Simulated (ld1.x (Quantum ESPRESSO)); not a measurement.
# A TM potential for Pt, from input to tests

Task: generate the file, and judge it by its errors in other configurations, its logarithmic derivatives, its ghosts and its cutoff.

The numbers are computed with ld1.x (Quantum ESPRESSO) 7.5 (PBE, scalar-relativistic, spin-unpolarised reference atom).

### Step 1. Settings

Typed settings, in words:

* element: platinum (Pt, Z = 78)
* type: norm-conserving Troullier–Martins (Kleinman–Bylander form)
* frozen core: [Xe]
* valence charge: 24
* reference configuration: 4f14 5d9 6s0 6p0 (charge +1)
* partial waves: 6p (bound, empty): rc 3.15 bohr; 5d (bound): rc 1.50 bohr; 4f (bound): rc 0.50 bohr; 6s (bound, empty): rc 2.50 bohr
* local potential: the s channel
* core correction: Bessel-smoothed model core inside 0.40 bohr

### Step 2. Generating the potential

File Pt.in:

```
 &input
   title='Pt', zed=78., rel=1, dft='PBE', iswitch=3,
   config='[Xe] 4f14 5d9 6s0 6p0',
   nld=4, rlderiv=3.40, eminld=-8.0, emaxld=5.0, deld=0.04
 /
 &inputp
   pseudotype=2, tm=.true., lloc=0,
   nlcc=.true., new_core_ps=.true., rcore=0.40,
   file_pseudopw='Pt.UPF', file_wfcaegen='ae.wfc', file_wfcncgen='nc.wfc', file_beta='beta', file_chi='chi'
 /
4
6P  2  1   0.00   0.00  3.15  3.15  0.0
5D  3  2   9.00   0.00  1.50  1.50  0.0
4F  4  3  14.00   0.00  0.50  0.50  0.0
6S  1  0   0.00   0.00  2.50  2.50  0.0
 &test
   configts(1)='4f14 5d9 6s0 6p0'
 /
```

Launch:

```bash
$ ld1.x < Pt.in > Pt.out
```

What the program wrote to Pt.out (without the banner and most projector matrices):

```text
     Program LD1 v.7.5
     --------------------------- All-electron run ----------------------------

     Pt
     scalar relativistic calculation

     atomic number is 78.00
     dft =PBE   lsd =0 sic =0 latt =0  beta=0.20 tr2=1.0E-14
     Exchange-correlation= PBE
                           (   1   4   3   4   0   0   0)
     mesh =1277 r(mesh) =  98.81913 a.u. xmin = -7.00 dx = 0.01250
     1 Ry =  13.60569312 eV, c = 137.03599908

     n l     nl                  e(Ry)          e(Ha)          e(eV)
     1 0     1S 1( 2.00)     -5765.7841     -2882.8921    -78447.4895
     2 0     2S 1( 2.00)     -1013.3706      -506.6853    -13787.6097
     2 1     2P 1( 6.00)      -878.1776      -439.0888    -11948.2153
     3 0     3S 1( 2.00)      -238.4938      -119.2469     -3244.8731
     3 1     3P 1( 6.00)      -199.1315       -99.5658     -2709.3227
     4 0     4S 1( 2.00)       -51.7221       -25.8610      -703.7146
     4 1     4P 1( 6.00)       -38.8164       -19.4082      -528.1239
     3 2     3D 1(10.00)      -156.4888       -78.2444     -2129.1387
     5 0     5S 1( 2.00)        -8.0887        -4.0443      -110.0522
     5 1     5P 1( 6.00)        -4.7263        -2.3631       -64.3041
     4 2     4D 1(10.00)       -23.1535       -11.5768      -315.0197
     4 3     4F 1(14.00)        -5.7524        -2.8762       -78.2660
     5 2     5D 1( 9.00)        -1.0513        -0.5257       -14.3038
     6 0     6S 1( 0.00)        -0.9467        -0.4733       -12.8799
     6 1     6P 1( 0.00)        -0.4893        -0.2447        -6.6574

     final scf error:  1.7E-15 reached in  33 iterations

     Etot =  -36826.365005 Ry,  -18413.182502 Ha, -501048.221089 eV

     Ekin =   41082.626918 Ry,   20541.313459 Ha,  558957.614528 eV
     Encl =  -91479.479775 Ry,  -45739.739888 Ha,-1244641.728876 eV
     Eh   =   14278.471098 Ry,    7139.235549 Ha,  194268.496030 eV
     Exc  =    -707.983245 Ry,    -353.991623 Ha,   -9632.602771 eV

     normalization and overlap integrals

     s(1S/1S) =  1.000000  <r> =   0.0171  <r2> =    0.0004  r(max) =   0.0106
     s(2S/2S) =  1.000000  <r> =   0.0723  <r2> =    0.0062  r(max) =   0.0612
     s(2P/2P) =  1.000000  <r> =   0.0652  <r2> =    0.0052  r(max) =   0.0507
     s(3S/3S) =  1.000000  <r> =   0.1871  <r2> =    0.0400  r(max) =   0.1726
     s(3P/3P) =  1.000000  <r> =   0.1882  <r2> =    0.0411  r(max) =   0.1726
     s(4S/4S) =  1.000000  <r> =   0.4150  <r2> =    0.1944  r(max) =   0.3890
     s(4P/4P) =  1.000000  <r> =   0.4419  <r2> =    0.2219  r(max) =   0.4089
     s(3D/3D) =  1.000000  <r> =   0.1704  <r2> =    0.0340  r(max) =   0.1396
     s(5S/5S) =  1.000000  <r> =   0.9530  <r2> =    1.0195  r(max) =   0.8657
     s(5P/5P) =  1.000000  <r> =   1.1053  <r2> =    1.3835  r(max) =   0.9810
     s(4D/4D) =  1.000000  <r> =   0.4682  <r2> =    0.2534  r(max) =   0.4193
     s(4F/4F) =  1.000000  <r> =   0.5162  <r2> =    0.3248  r(max) =   0.3842
     s(5D/5D) =  1.000000  <r> =   1.6458  <r2> =    3.2356  r(max) =   1.2596
     s(6S/6S) =  1.000000  <r> =   2.7084  <r2> =    8.3196  r(max) =   2.2951
     s(6P/6P) =  1.000000  <r> =   3.7191  <r2> =   15.7816  r(max) =   3.0981

     ------------------------ End of All-electron run ------------------------

     --------------------- Generating NC pseudopotential ---------------------

      Generating local pot.: lloc=0, matching radius rcloc =   2.5000

      Computing core charge for nlcc:

       r > 0.40 : true rho core
      Core charge pseudized with two Bessel functions
      Integrated core pseudo-charge :  29.86

      Wfc   6P  rcut= 3.137  Using Troullier-Martins method

      Wfc   5D  rcut= 1.482  Using Troullier-Martins method

      Wfc   4F  rcut= 0.506  Using Troullier-Martins method

       Warning: n=4, l=3 expected 0 nodes, found 1
       Setting wfc to zero for this iteration
       (This warning will only be printed once per wavefunction)

     ------------------- End of pseudopotential generation -------------------

     [... the all-electron block is printed once more ...]


     Computing logarithmic derivative in   3.40267
     Computing logarithmic derivative in   3.40267
     Computing the partial wave expansion
       no projector for channel:   0
     R is outside the sphere for l=    1 j= 0.00
     R is outside the sphere for l=    2 j= 0.00
     R is outside the sphere for l=    3 j= 0.00

     ---------------------- Testing the pseudopotential ----------------------

     Pt
     scalar relativistic calculation

     atomic number is 78.00   valence charge is 24.00
     dft =PBE   lsd =0 sic =0 latt =0  beta=0.20 tr2=1.0E-14
     mesh =1277 r(mesh) =  98.81913 xmin = -7.00 dx = 0.01250

     n l     nl             e AE (Ry)        e PS (Ry)    De AE-PS (Ry)
     4 3     4F   1(14.00)       -5.75245       -5.74958       -0.00287
     3 2     5D   1( 9.00)       -1.05131       -1.05131        0.00000
     1 0     6S   1( 0.00)       -0.94666       -0.94666        0.00000
     2 1     6P   1( 0.00)       -0.48931       -0.48931        0.00000

     eps = 6.2E-15  iter = 25

     Etot =  -36826.365005 Ry,  -18413.182502 Ha, -501048.221089 eV
     Etotps =  -762.100904 Ry,    -381.050452 Ha,  -10368.911024 eV

     Ekin =    1297.261437 Ry,     648.630719 Ha,   17650.141012 eV
     Encl =   -1006.420758 Ry,    -503.210379 Ha,  -13693.051989 eV
     Ehrt =     568.861946 Ry,     284.430973 Ha,    7739.761063 eV
     Ecxc =    -199.760058 Ry,     -99.880029 Ha,   -2717.874041 eV
     (Ecc =    -110.163357 Ry,     -55.081679 Ha,   -1498.848833 eV)
     Epseu=   -1422.043471 Ry,    -711.021735 Ha,  -19347.887070 eV

     ---------------------- End of pseudopotential test ----------------------
```

Run time: 3.4 s. Hardware: 1 thread of Neoverse-V1, shared host. (Generation and the later configuration tests together.)

All-electron and pseudo partial waves u(r) = r·R(r), from the program's wave files:

| r (bohr) | 6s AE | 6s PS | 4f AE | 4f PS |
| --- | --- | --- | --- | --- |
| 0.158 | -0.1316 | 0.0181 | 0.6113 | 0.4458 |
| 0.315 | 0.2099 | 0.0379 | 1.3622 | 1.4191 |
| 0.473 | 0.0037 | 0.0616 | 1.3578 | 1.3579 |
| 0.630 | -0.2650 | 0.0911 | 1.0705 | 1.0705 |
| 0.788 | -0.3289 | 0.1294 | 0.7712 | 0.7712 |
| 0.945 | -0.2264 | 0.1783 | 0.5353 | 0.5353 |
| 1.102 | -0.0471 | 0.2398 | 0.3645 | 0.3645 |
| 1.260 | 0.1463 | 0.3144 | 0.2452 | 0.2452 |
| 1.418 | 0.3189 | 0.3984 | 0.1644 | 0.1644 |
| 1.575 | 0.4571 | 0.4846 | 0.1104 | 0.1104 |
| 1.732 | 0.5597 | 0.5642 | 0.0742 | 0.0742 |
| 1.890 | 0.6303 | 0.6287 | 0.0499 | 0.0499 |
| 2.047 | 0.6727 | 0.6714 | 0.0337 | 0.0337 |
| 2.205 | 0.6926 | 0.6922 | 0.0227 | 0.0227 |
| 2.362 | 0.6944 | 0.6944 | 0.0154 | 0.0154 |
| 2.520 | 0.6826 | 0.6826 | 0.0105 | 0.0105 |
| 2.678 | 0.6607 | 0.6607 | 0.0071 | 0.0071 |
| 2.835 | 0.6319 | 0.6319 | 0.0048 | 0.0048 |
| 2.992 | 0.5983 | 0.5983 | 0.0033 | 0.0033 |
| 3.150 | 0.5617 | 0.5617 | 0.0022 | 0.0022 |
| 3.308 | 0.5237 | 0.5237 | 0.0015 | 0.0015 |
| 3.465 | 0.4856 | 0.4856 | 0.0010 | 0.0010 |
| 3.622 | 0.4480 | 0.4480 | 0.0007 | 0.0007 |
| 3.780 | 0.4113 | 0.4113 | 0.0005 | 0.0005 |
| 3.938 | 0.3760 | 0.3760 | 0.0003 | 0.0003 |
| 4.095 | 0.3426 | 0.3426 | 0.0002 | 0.0002 |

### Step 3. Testing the new file in other configurations

File Pt.test.in:

```
 &input
   title='Pt', zed=78., rel=1, dft='PBE', iswitch=2,
   config='[Xe] 4f14 5d9 6s0 6p0'
 /
 &test
   file_pseudo='Pt.UPF', nconf=8,
   configts(1)='4f14 5d9 6s0 6p0',
   configts(2)='4f14 5d9 6s1 6p0',
   configts(3)='4f14 5d8 6s0 6p0',
   configts(4)='4f14 5d7 6s0 6p0',
   configts(5)='4f14 5d9.5 6s0.5 6p0',
   configts(6)='4f14 5d6 6s0 6p0',
   configts(7)='4f14 5d10 6s0 6p0',
   configts(8)='4f14 5d9 6s0 6p1'
 /
```

Launch:

```bash
$ ld1.x < Pt.test.in > Pt.test.out
```

Pt.test.out, the pseudopotential blocks, each with the warnings that came before it:

```text
     BEWARE! Errors in PS-KS equations
     Warning: n=4, l=3 expected 0 nodes, found 1
     ---------------------- Testing the pseudopotential ----------------------

     Pt
     scalar relativistic calculation

     atomic number is 78.00   valence charge is 24.00
     dft =PBE   lsd =0 sic =0 latt =0  beta=0.20 tr2=1.0E-14
     mesh =1277 r(mesh) =  98.81913 xmin = -7.00 dx = 0.01250

     n l     nl             e AE (Ry)        e PS (Ry)    De AE-PS (Ry)
     4 3     4F   1(14.00)       -5.75245       -5.74958       -0.00287
     3 2     5D   1( 9.00)       -1.05131       -1.05131        0.00000
     1 0     6S   1( 0.00)       -0.94666       -0.94666        0.00000
     2 1     6P   1( 0.00)       -0.48931       -0.48931        0.00000

     eps = 2.3E-15  iter = 40

     Etot =  -36826.365005 Ry,  -18413.182502 Ha, -501048.221089 eV
     Etotps =  -762.100906 Ry,    -381.050453 Ha,  -10368.911060 eV

     Ekin =    1297.261430 Ry,     648.630715 Ha,   17650.140914 eV
     Encl =   -1006.420758 Ry,    -503.210379 Ha,  -13693.051981 eV
     Ehrt =     568.861945 Ry,     284.430972 Ha,    7739.761053 eV
     Ecxc =    -199.760057 Ry,     -99.880029 Ha,   -2717.874040 eV
     (Ecc =    -110.163357 Ry,     -55.081679 Ha,   -1498.848833 eV)
     Epseu=   -1422.043466 Ry,    -711.021733 Ha,  -19347.887006 eV

     ---------------------- End of pseudopotential test ----------------------

     BEWARE! Errors in PS-KS equations
     ---------------------- Testing the pseudopotential ----------------------

     Pt
     [...]
     n l     nl             e AE (Ry)        e PS (Ry)    De AE-PS (Ry)
     4 3     4F   1(14.00)       -5.15060       -5.16717        0.01657  !
     3 2     5D   1( 9.00)       -0.45135       -0.45250        0.00115
     1 0     6S   1( 1.00)       -0.41593       -0.41432       -0.00161
     2 1     6P   1( 0.00)       -0.06177       -0.06124       -0.00052

     eps = 8.9E-15  iter = 25

     Etot =  -36827.040744 Ry,  -18413.520372 Ha, -501057.414987 eV
     Etotps =  -762.775984 Ry,    -381.387992 Ha,  -10378.095960 eV
     dEtot_ae =      -0.675739 Ry
     dEtot_ps =      -0.675078 Ry,   Delta E=      -0.000661 Ry

     [...]
     ---------------------- End of pseudopotential test ----------------------

     BEWARE! Errors in PS-KS equations
     ---------------------- Testing the pseudopotential ----------------------

     Pt
     [...]
     n l     nl             e AE (Ry)        e PS (Ry)    De AE-PS (Ry)
     4 3     4F   1(14.00)       -6.69553       -6.73361        0.03808  !
     3 2     5D   1( 8.00)       -1.90197       -1.91494        0.01297  !
     1 0     6S   1( 0.00)       -1.62679       -1.62849        0.00170
     2 1     6P   1( 0.00)       -1.05468       -1.05355       -0.00113

     eps = 1.0E-16  iter = 35

     Etot =  -36824.897554 Ry,  -18412.448777 Ha, -501028.255408 eV
     Etotps =  -760.627639 Ry,    -380.313819 Ha,  -10348.866231 eV
     dEtot_ae =       1.467450 Ry
     dEtot_ps =       1.473268 Ry,   Delta E=      -0.005817 Ry

     [...]
     ---------------------- End of pseudopotential test ----------------------

     BEWARE! Errors in PS-KS equations
     ---------------------- Testing the pseudopotential ----------------------

     Pt
     [...]
     n l     nl             e AE (Ry)        e PS (Ry)    De AE-PS (Ry)
     4 3     4F   1(14.00)       -7.76201       -7.86075        0.09874  !
     3 2     5D   1( 7.00)       -2.84915       -2.88481        0.03566  !
     1 0     6S   1( 0.00)       -2.37844       -2.38751        0.00907  !
     2 1     6P   1( 0.00)       -1.70109       -1.70271        0.00162

     eps = 8.5E-16  iter = 31

     Etot =  -36822.529665 Ry,  -18411.264833 Ha, -500996.038641 eV
     Etotps =  -758.235702 Ry,    -379.117851 Ha,  -10316.322272 eV
     dEtot_ae =       3.835339 Ry
     dEtot_ps =       3.865205 Ry,   Delta E=      -0.029865 Ry

     [...]
     ---------------------- End of pseudopotential test ----------------------

     BEWARE! Errors in PS-KS equations
     ---------------------- Testing the pseudopotential ----------------------

     Pt
     [...]
     n l     nl             e AE (Ry)        e PS (Ry)    De AE-PS (Ry)
     4 3     4F   1(14.00)       -5.05569       -5.05151       -0.00418
     3 2     5D   1( 9.50)       -0.38728       -0.38555       -0.00172
     1 0     6S   1( 0.50)       -0.38679       -0.38665       -0.00014
     2 1     6P   1( 0.00)       -0.05090       -0.05134        0.00043

     eps = 4.8E-15  iter = 29

     Etot =  -36827.049767 Ry,  -18413.524884 Ha, -501057.537761 eV
     Etotps =  -762.785101 Ry,    -381.392550 Ha,  -10378.220000 eV
     dEtot_ae =      -0.684763 Ry
     dEtot_ps =      -0.684194 Ry,   Delta E=      -0.000568 Ry

     [...]
     ---------------------- End of pseudopotential test ----------------------

     BEWARE! Errors in PS-KS equations
     ---------------------- Testing the pseudopotential ----------------------

     Pt
     [...]
     n l     nl             e AE (Ry)        e PS (Ry)    De AE-PS (Ry)
     4 3     4F   1(14.00)       -8.93138       -9.10549        0.17411  !
     3 2     5D   1( 6.00)       -3.87548       -3.94141        0.06593  !
     1 0     6S   1( 0.00)       -3.18993       -3.21388        0.02395  !
     2 1     6P   1( 0.00)       -2.41356       -2.42494        0.01138  !

     eps = 1.4E-15  iter = 15

     Etot =  -36819.174261 Ry,  -18409.587130 Ha, -500950.386034 eV
     Etotps =  -754.829144 Ry,    -377.414572 Ha,  -10269.973689 eV
     dEtot_ae =       7.190744 Ry
     dEtot_ps =       7.271763 Ry,   Delta E=      -0.081019 Ry

     [...]
     ---------------------- End of pseudopotential test ----------------------

     BEWARE! Errors in PS-KS equations
     ---------------------- Testing the pseudopotential ----------------------

     Pt
     [...]
     n l     nl             e AE (Ry)        e PS (Ry)    De AE-PS (Ry)
     4 3     4F   1(14.00)       -4.96808       -4.94612       -0.02197  !
     3 2     5D   1(10.00)       -0.32789       -0.32466       -0.00323
     1 0     6S   1( 0.00)       -0.35939       -0.36112        0.00174
     2 1     6P   1( 0.00)       -0.04081       -0.04232        0.00151

     eps = 5.0E-15  iter = 44

     Etot =  -36827.042042 Ry,  -18413.521021 Ha, -501057.432653 eV
     Etotps =  -762.775544 Ry,    -381.387772 Ha,  -10378.089976 eV
     dEtot_ae =      -0.677038 Ry
     dEtot_ps =      -0.674638 Ry,   Delta E=      -0.002400 Ry

     [...]
     ---------------------- End of pseudopotential test ----------------------

     BEWARE! Errors in PS-KS equations
     ---------------------- Testing the pseudopotential ----------------------

     Pt
     [...]
     n l     nl             e AE (Ry)        e PS (Ry)    De AE-PS (Ry)
     4 3     4F   1(14.00)       -5.29917       -5.30780        0.00863  !
     3 2     5D   1( 9.00)       -0.59640       -0.59834        0.00194
     1 0     6S   1( 0.00)       -0.52392       -0.52345       -0.00048
     2 1     6P   1( 1.00)       -0.13489       -0.13465       -0.00024

     eps = 9.3E-15  iter = 28

     Etot =  -36826.669673 Ry,  -18413.334837 Ha, -501052.366315 eV
     Etotps =  -762.405444 Ry,    -381.202722 Ha,  -10373.054505 eV
     dEtot_ae =      -0.304669 Ry
     dEtot_ps =      -0.304538 Ry,   Delta E=      -0.000131 Ry

     [...]
     ---------------------- End of pseudopotential test ----------------------
```


### Step 4. Does it scatter like the atom?

Taken from the files of the generation run. The phase is arctan(r·u′/u) with u = r·R, unwrapped, with energies in Ry. A pole is an energy at which the radial function vanishes at the test radius. The pseudo phase is shifted by a multiple of π to meet the all-electron one at the reference energy. Levels narrower than the energy grid can be missing from the poles. The last column is the largest difference on the grid between −1 and +1 Ry.

| channel | radius (bohr) | reference (Ry) | poles AE | poles PS | window around the reference with phases within 0.05 rad (Ry) | largest difference near zero (rad) |
| --- | --- | --- | --- | --- | --- | --- |
| s | 3.40 | -0.95 | -0.38, 4.38 | -0.39, 3.60 | below 1.0 | 0.036 |
| p | 3.40 | -0.49 | -4.74, 0.66 | 0.62, 4.77 | -4.7 to 1.6 | 0.012 |
| d | 3.40 | -1.05 | -0.96, 2.50 | -0.96, 2.82 | below 0.2 | 0.210 |
| f | 3.40 | -5.75 | 1.85 | 2.61 | below 0.2 | 0.619 |

Phases (rad) along the scan:

| E (Ry) | f AE | f PS | s AE | s PS |
| --- | --- | --- | --- | --- |
| -8.00 | 1.468 | 1.468 | 1.460 | 1.460 |
| -7.52 | 1.465 | 1.465 | 1.456 | 1.456 |
| -7.04 | 1.462 | 1.462 | 1.451 | 1.451 |
| -6.56 | 1.458 | 1.458 | 1.446 | 1.446 |
| -6.08 | 1.454 | 1.454 | 1.440 | 1.440 |
| -5.60 | 1.449 | 1.449 | 1.434 | 1.434 |
| -5.12 | 1.444 | 1.444 | 1.426 | 1.426 |
| -4.64 | 1.438 | 1.438 | 1.416 | 1.416 |
| -4.16 | 1.431 | 1.431 | 1.404 | 1.404 |
| -3.68 | 1.422 | 1.422 | 1.389 | 1.389 |
| -3.20 | 1.412 | 1.412 | 1.368 | 1.368 |
| -2.72 | 1.400 | 1.400 | 1.338 | 1.338 |
| -2.24 | 1.385 | 1.385 | 1.287 | 1.286 |
| -1.76 | 1.364 | 1.365 | 1.172 | 1.171 |
| -1.28 | 1.335 | 1.337 | 0.608 | 0.606 |
| -0.80 | 1.291 | 1.295 | -1.302 | -1.303 |
| -0.32 | 1.212 | 1.223 | -1.591 | -1.593 |
| 0.16 | 1.020 | 1.070 | -1.705 | -1.711 |
| 0.64 | 0.145 | 0.558 | -1.816 | -1.834 |
| 1.12 | -1.200 | -0.825 | -2.019 | -2.101 |
| 1.60 | -1.496 | -1.325 | -2.774 | -3.344 |
| 2.08 | -1.627 | -1.482 | -4.119 | -4.340 |
| 2.56 | -1.754 | -1.565 | -4.460 | -4.554 |
| 3.04 | -2.036 | -1.625 | -4.580 | -4.646 |
| 3.52 | -3.667 | -1.684 | -4.643 | -4.704 |
| 4.00 | -4.434 | -1.762 | -4.686 | -4.754 |
| 4.48 | -4.588 | -1.912 | -4.719 | -4.813 |
| 4.96 | -4.659 | -2.438 | -4.749 | -4.916 |

### Step 5. Cutoff and ghost test in a Bessel basis

This step uses the generator's waves and projectors in a separate script. Basis: spherical Bessel functions vanishing at 20 bohr, q² up to the cutoff; potential fixed at the reference.

Even at 400 Ry an occupied level stays 5277 mRy from its reference, so no cutoffs are read. The ghost test is not conclusive.

### Step 6. What came out

```
                                                quantity                        value
                                                 cutoffs               not determined
                                            bound ghosts               not determined
                       largest miss of a reference level                  39 meV (4f)
                                     configuration tests  no usable energy difference
largest phase difference near zero energy, channels read                    0.619 rad
```

Already in the reference configuration the 4f level is off by 39 meV. Of the tests 7 gave no usable energy difference, which is a warning in itself. Even at 400 Ry an occupied level stays 5277 mRy from its reference, so no cutoffs are read. Ghosts could not be judged. Of the channels read, f scatters worst near zero energy, by up to 0.62 rad. All of this concerns the isolated atom, not yet a solid.
